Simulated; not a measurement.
# AlFHS: atomisation energy in Python

How much energy holds AlFHS together? Wanted for AlFHS: an atomisation energy. SMILES: [F][Al][SH].

Computed with an electronic-structure code, driven from Python. Level of theory: B3LYP/def2-TZVP.

## 1. Starting point

Bond lengths: F1–Al2 1.763 Å, Al2–S3 2.259 Å, S3–H4 1.435 Å. Angles: F1–Al2–S3 119.0°, Al2–S3–H4 93.8°.

alfhs.xyz, read by the script:

```xyz
4

F    -2.03690    0.07360    0.69840
Al   -0.36280    0.62140    0.77280
S     0.98920    0.24980   -0.99860
H     1.46610   -1.00520   -0.49290
```

## 2. Script

The input, alfhs_tae.py:

```python
"""Atomisation energy of AlFHS at the given geometry."""

from collections import Counter

import dft as az


def total_energy(molecule, charge=0, unpaired=0):
    calc = molecule.calculation().basis(gaussian="def2-TZVP").functional("b3lyp")
    if charge:
        calc = calc.charge(charge)
    if unpaired:
        calc = calc.spin("collinear", total=unpaired)
    return calc.run(threads=1).report["free_energy_ev"]


def main() -> None:
    molecule = az.Crystal.molecule_from_extxyz("alfhs.xyz")

    # unpaired electrons of the ground-state atoms
    unpaired = {"F": 1, "Al": 1, "S": 2, "H": 1}
    counts = Counter(site.symbol for site in molecule.cartesian_sites)
    atom_energy = {s: total_energy(az.Crystal.molecule().atom(s, (0, 0, 0)), 0, unpaired[s]) for s in counts}
    whole = total_energy(molecule, 0, 1)
    for s, e in atom_energy.items():
        print(f"{s:2s} x{counts[s]}  {e:14.5f} eV")
    print(f"AlFHS: {whole:.5f} eV")
    split = sum(counts[s] * e for s, e in atom_energy.items()) - whole
    print(f"atomisation energy (no zero-point term): {96.485332 * split:.1f} kJ/mol, {split / sum(counts.values()):.3f} eV an atom")


if __name__ == "__main__":
    main()
```

## 3. The input behind the calls

The package turns the script's settings into the engine's input (first run):

```yaml
crystal:
  periodic: [false, false, false]
  atoms:
    - { symbol: F, position_ang: [0.0, 0.0, 0.0] }
basis:
  gaussian:
    orbitals: def2-TZVP
hamiltonian:
  xc: b3lyp
magnetization:
  spin_polarized: true
  initial_magnetization: 1.0
```

## 4. Launch

Run with:

```
$ python alfhs_tae.py
```

What it wrote:

```text
F  x1     -2714.88401 eV
Al x1     -6595.70189 eV
S  x1    -10833.73371 eV
H  x1       -13.66431 eV
AlFHS: -20170.14054 eV
atomisation energy (no zero-point term): 1172.9 kJ/mol, 3.039 eV an atom
```

Run time: 3.9 s. Hardware: 1 thread of Intel Xeon Platinum 8375C at 2.90GHz (Ice Lake), shared host; peak memory 0.29 GiB.

## 5. What changed from run to run

The engine's inputs for some of the other runs:

Run 2, against run 1:

```diff
@@ -4 +4 @@
-    - { symbol: F, position_ang: [0.0, 0.0, 0.0] }
+    - { symbol: Al, position_ang: [0.0, 0.0, 0.0] }
```

Run 3, against run 1:

```diff
@@ -4 +4 @@
-    - { symbol: F, position_ang: [0.0, 0.0, 0.0] }
+    - { symbol: S, position_ang: [0.0, 0.0, 0.0] }
@@ -12 +12 @@
-  initial_magnetization: 1.0
+  initial_magnetization: 2.0
```

Run 4, against run 1:

```diff
@@ -4 +4 @@
-    - { symbol: F, position_ang: [0.0, 0.0, 0.0] }
+    - { symbol: H, position_ang: [0.0, 0.0, 0.0] }
```

Lines on the test bed's own set-up are left out of the output.

## 6. Run by run

From the records of these 5 runs:

```csv
run,system,unpaired or total moment,energy (eV),<S²>,SCF cycles,CPU time (s)
1,F,1,-2714.8840,0.75,13,0.17
2,Al,1,-6595.7019,0.75,25,0.54
3,S,2,-10833.7337,2.00,13,0.28
4,H,1,-13.6643,0.75,8,0.05
5,AlFHS,1,-20170.1405,0.75,16,2.4
```

Totals carry meaning only in balanced differences at one level of theory.

## 7. Results

```
                         quantity          value
atomisation energy, no zero point  1172.9 kJ/mol
                    runs compared              5
```

**Reading.** Zero-point motion and spin-orbit terms of the atoms are left out, and both would lower it. 1172.9 kJ/mol from the electronic energies, without the zero-point term. Reading the output:
- The geometry is a force-field or estimated start, not a minimum of this method, and the basis set is short of its limit. All parts are taken at fixed geometry, without zero-point energy.
- The species is open-shell (spin multiplicity 2).
- b3lyp holds the VWN-RPA fit, as in Gaussian; the form of ORCA and Turbomole is b3lyp5.
